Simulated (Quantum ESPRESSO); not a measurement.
# Mo (Im-3m) in Quantum ESPRESSO: further runs

One crystal, Mo, is run at these levels: LDA, PBEsol, PBE; tasks: single point.

Program: Quantum ESPRESSO 7.5. These are calculated values, not measurements. Logs are shortened: lines on timing, memory, paths and dates and some standing lists are left out, and cuts for length are marked.

### 1 The structure

Symmetry: Im-3m, No. 229, cubic system. The conventional cell has a = 2.880 Å, b = 2.880 Å, c = 2.880 Å, α = 90.00°, β = 90.00°, γ = 90.00°. Mo (site symmetry m-3m) is surrounded by 8 Mo at 2.49 Å.

The cell was built by a generator and needn't be a form met in nature.

### 2 Single point, LDA

pw.in

```
&CONTROL
  calculation = 'scf'
  prefix = 'pwscf'
  outdir = './tmp'
  pseudo_dir = './pseudo'
  tprnfor = .true.
  tstress = .true.
  disk_io = 'nowf'
/
&SYSTEM
  ibrav = 0
  nat = 1
  ntyp = 1
  ecutwfc = 45
  ecutrho = 360
  nbnd = 13
  occupations = 'smearing'
  smearing = 'mp'
  degauss = 0.00734986
/
&ELECTRONS
  conv_thr = 2d-10
  electron_maxstep = 120
  mixing_beta = 0.5
/
ATOMIC_SPECIES
Mo    95.9500 mo_lda_v1.uspp.F.UPF
CELL_PARAMETERS angstrom
  -1.4400000000    1.4400000000    1.4400000000
   1.4400000000   -1.4400000000    1.4400000000
   1.4400000000    1.4400000000   -1.4400000000
ATOMIC_POSITIONS crystal
Mo     0.0000000000    0.0000000000    0.0000000000
K_POINTS automatic
18 18 18 0 0 0
```

Potentials or basis: GBRV 1.5 LDA.

The run is started by

```bash
$ OMP_NUM_THREADS=1 pw.x -in pw.in > pw.out
```

pw.out:

```text
This program is part of the open-source Quantum ESPRESSO suite
     for quantum simulation of materials; please cite
[... 9 lines left out ...]
     --------------------
     sticks:   dense  smooth     PW     G-vecs:    dense   smooth      PW
     Sum         607     303    129                 9405     3319     935

     Using Slab Decomposition

     bravais-lattice index     =            0
     lattice parameter (alat)  =       4.7133  a.u.
     unit-cell volume          =      80.6017 (a.u.)^3
     number of atoms/cell      =            1
     number of atomic types    =            1
     number of electrons       =        14.00
     number of Kohn-Sham states=           13
     kinetic-energy cutoff     =      45.0000  Ry
     charge density cutoff     =     360.0000  Ry
     scf convergence threshold =      2.0E-10
     mixing beta               =       0.5000
     number of iterations used =            8  plain     mixing
     Exchange-correlation= SLA  PZ   NOGX NOGC
                           (   1   1   0   0   0   0   0)

     celldm(1)=   4.713266  celldm(2)=   0.000000  celldm(3)=   0.000000
     celldm(4)=   0.000000  celldm(5)=   0.000000  celldm(6)=   0.000000

     crystal axes: (cart. coord. in units of alat)
               a(1) = (  -0.577350   0.577350   0.577350 )
               a(2) = (   0.577350  -0.577350   0.577350 )
               a(3) = (   0.577350   0.577350  -0.577350 )

     reciprocal axes: (cart. coord. in units 2 pi/alat)
               b(1) = ( -0.000000  0.866025  0.866025 )
               b(2) = (  0.866025 -0.000000  0.866025 )
               b(3) = (  0.866025  0.866025  0.000000 )

     PseudoPot. # 1 for Mo read from file:
     mo_lda_v1.uspp.F.UPF
     Pseudo is Ultrasoft + core correction, Zval = 14.0
     Generated by new atomic code, or converted to UPF format
     Using radial grid of  889 points,  6 beta functions with:
                l(1) =   0
                l(2) =   0
                l(3) =   1
                l(4) =   1
                l(5) =   2
                l(6) =   2
     Q(r) pseudized with  6 coefficients,  rinner =    1.000   1.000   1.000
                                                       1.000   1.000

     atomic species   valence    mass     pseudopotential
     Mo               14.00    95.95000     Mo( 1.00)

     48 Sym. Ops., with inversion, found

   Cartesian axes

     site n.     atom                  positions (alat units)
         1        Mo     tau(   1) = (   0.0000000   0.0000000   0.0000000  )

     number of k points=   195  Methfessel-Paxton smearing, width (Ry)=  0.0073

     Number of k-points >= 100: set verbosity='high' to print them.

     Dense  grid:     9405 G-vectors     FFT dimensions: (  30,  30,  30)

     Smooth grid:     3319 G-vectors     FFT dimensions: (  24,  24,  24)

     Initial potential from superposition of free atoms

     starting charge      13.9991, renormalised to      14.0000
     Starting wfcs are   13 randomized atomic wfcs

     Self-consistent Calculation

     iteration #  1     ecut=    45.00 Ry     beta= 0.50
     Davidson diagonalization with overlap
     ethr =  1.00E-02,  avg # of iterations =  4.2

     Threshold (ethr) on eigenvalues was too large:
     Diagonalizing with lowered threshold

     Davidson diagonalization with overlap
     ethr =  1.66E-04,  avg # of iterations =  2.3

     negative rho (up, down):  2.213E-05 0.000E+00

     total energy              =    -139.43164319 Ry
     estimated scf accuracy    <       0.02418887 Ry

     iteration #  2     ecut=    45.00 Ry     beta= 0.50
     Davidson diagonalization with overlap
     ethr =  1.73E-04,  avg # of iterations =  2.0

     negative rho (up, down):  3.233E-05 0.000E+00

     total energy              =    -139.43471906 Ry
     estimated scf accuracy    <       0.00110780 Ry

     iteration #  3     ecut=    45.00 Ry     beta= 0.50
     Davidson diagonalization with overlap
     ethr =  7.91E-06,  avg # of iterations =  2.7

     negative rho (up, down):  3.595E-05 0.000E+00

     total energy              =    -139.43479717 Ry
     estimated scf accuracy    <       0.00012462 Ry

     iteration #  4     ecut=    45.00 Ry     beta= 0.50
     Davidson diagonalization with overlap
     ethr =  8.90E-07,  avg # of iterations =  1.5

     negative rho (up, down):  3.563E-05 0.000E+00

     total energy              =    -139.43480222 Ry
     estimated scf accuracy    <       0.00000130 Ry

     iteration #  5     ecut=    45.00 Ry     beta= 0.50
     Davidson diagonalization with overlap
     ethr =  9.28E-09,  avg # of iterations =  2.8

     negative rho (up, down):  3.521E-05 0.000E+00

     total energy              =    -139.43480320 Ry
     estimated scf accuracy    <       0.00000018 Ry

     iteration #  6     ecut=    45.00 Ry     beta= 0.50
     Davidson diagonalization with overlap
     ethr =  1.29E-09,  avg # of iterations =  1.9

     negative rho (up, down):  3.515E-05 0.000E+00

     total energy              =    -139.43480322 Ry
     estimated scf accuracy    <          8.8E-09 Ry

     iteration #  7     ecut=    45.00 Ry     beta= 0.50
     Davidson diagonalization with overlap
     ethr =  6.26E-11,  avg # of iterations =  2.0

     negative rho (up, down):  3.509E-05 0.000E+00

     total energy              =    -139.43480322 Ry
     estimated scf accuracy    <          1.5E-09 Ry

     iteration #  8     ecut=    45.00 Ry     beta= 0.50
     Davidson diagonalization with overlap
     ethr =  1.05E-11,  avg # of iterations =  2.0

     negative rho (up, down):  3.509E-05 0.000E+00

     total energy              =    -139.43480322 Ry
     estimated scf accuracy    <          3.8E-10 Ry

     iteration #  9     ecut=    45.00 Ry     beta= 0.50
     Davidson diagonalization with overlap
     ethr =  2.71E-12,  avg # of iterations =  1.4

     negative rho (up, down):  3.509E-05 0.000E+00

     End of self-consistent calculation

     Number of k-points >= 100: set verbosity='high' to print the bands.

     the Fermi energy is    28.7713 ev

!    total energy              =    -139.43480322 Ry
     estimated scf accuracy    <          6.5E-12 Ry
     smearing contrib. (-TS)   =      -0.00000174 Ry
     internal energy E=F+TS    =    -139.43480148 Ry

     The total energy is F=E-TS. E is the sum of the following terms:
     one-electron contribution =      -2.56947207 Ry
     hartree contribution      =      13.84204393 Ry
     xc contribution           =     -19.64602484 Ry
     ewald contribution        =    -131.06134851 Ry

     convergence has been achieved in   9 iterations

     negative rho (up, down):  3.509E-05 0.000E+00

     Forces acting on atoms (cartesian axes, Ry/au):

     atom    1 type  1   force =     0.00000000    0.00000000    0.00000000

     Total force =     0.000000     Total SCF correction =     0.000000

     Computing stress (Cartesian axis) and pressure

     negative rho (up, down):  3.509E-05 0.000E+00
          total   stress  (Ry/bohr**3)                   (kbar)     P=     1069.55
   0.00727066  -0.00000000  -0.00000000         1069.55       -0.00       -0.00
  -0.00000000   0.00727066  -0.00000000           -0.00     1069.55       -0.00
  -0.00000000  -0.00000000   0.00727066           -0.00       -0.00     1069.55

=------------------------------------------------------------------------------=
   JOB DONE.
=------------------------------------------------------------------------------=
```

Wall time 12 s (1 thread of Intel Xeon 6975P-C (Granite Rapids), shared host); peak memory 0.07 GiB.

What came out:

```
Free energy            : -1897.1071 eV
Pressure               : 107.0 GPa
Band gap on the k mesh : none (metal or under the smearing width)
```

Caveat: the pressure on the cell as given is tens of GPa.

### 3 Single point, PBEsol

pw.in: that of step 2 with these lines changed.

```diff
@@ -26,3 +26,3 @@
 ATOMIC_SPECIES
-Mo    95.9500 mo_lda_v1.uspp.F.UPF
+Mo    95.9500 mo_pbesol_v1.uspp.F.UPF
 CELL_PARAMETERS angstrom
```

Potentials or basis: GBRV 1.5 PBEsol.

The run is started by

```bash
$ OMP_NUM_THREADS=1 pw.x -in pw.in > pw.out
```

It took 35 s on 1 thread of AMD EPYC, shared host; peak memory 0.07 GiB.

The run converged. Its results:

```
Free energy            : -1894.8343 eV
Pressure               : 113.6 GPa
Band gap on the k mesh : none (metal or under the smearing width)
```

Levels at points of the mesh, in eV from the Fermi level:
```tsv
k point	band 4	band 5	band 6	band 7	band 8	band 9	band 10	band 11
(0.00, 0.00, 0.00)	-33.96	-8.00	-2.16	-2.16	-2.16	1.98	1.98	14.78
(0.00, 0.00, -0.50)	-34.01	-7.31	-5.09	2.26	3.01	3.13	6.85	12.16
(-0.50, -0.50, -0.50)	-36.04	-8.06	-8.06	5.63	5.63	5.63	11.35	11.35
```

Caveat: the pressure on the cell as given is tens of GPa.

### 4 Single point, PBE

pw.in: that of step 3 with these lines changed.

```diff
@@ -26,3 +26,3 @@
 ATOMIC_SPECIES
-Mo    95.9500 mo_pbesol_v1.uspp.F.UPF
+Mo    95.9500 mo_pbe_v1.uspp.F.UPF
 CELL_PARAMETERS angstrom
```

Potentials or basis: GBRV 1.5 PBE.

The run is started by

```bash
$ OMP_NUM_THREADS=1 pw.x -in pw.in > pw.out
```

Wall time 11 s (1 thread of Intel Xeon 6975P-C (Granite Rapids), shared host); peak memory 0.08 GiB.

The run converged. Its results:

| Quantity | Value |
| --- | --- |
| Free energy | -1894.5999 eV |
| Pressure | 125.8 GPa |
| Band gap on the k mesh | none (metal or under the smearing width) |

Levels at points of the mesh, in eV from the Fermi level:
| k point | band 5 | band 6 | band 7 | band 8 | band 9 | band 10 |
| --- | --- | --- | --- | --- | --- | --- |
| (0.00, 0.00, 0.00) | -7.95 | -2.16 | -2.16 | -2.16 | 1.98 | 1.98 |
| (0.00, 0.00, -0.50) | -7.29 | -5.08 | 2.25 | 3.02 | 3.12 | 6.80 |
| (-0.50, -0.50, -0.50) | -8.04 | -8.04 | 5.59 | 5.59 | 5.59 | 11.39 |

Caveat: the pressure on the cell as given is tens of GPa.

### 5 Overview

```tsv
level	potentials or basis	form of the LDA correlation	gap on the mesh (eV)	pressure (GPa)
LDA	GBRV 1.5 LDA	PZ81	none	107.0
PBEsol	GBRV 1.5 PBEsol	-	none	113.6
PBE	GBRV 1.5 PBE	-	none	125.8
```

Alike in all rows: task single point; no spin polarisation; cell as given; k mesh 18 × 18 × 18; cutoff (eV) 612; smearing methfessel-paxton 0.1 eV.

Caveats: the pressure on the cell as given is tens of GPa.

Absolute energies hang on the potentials; compare differences alone.
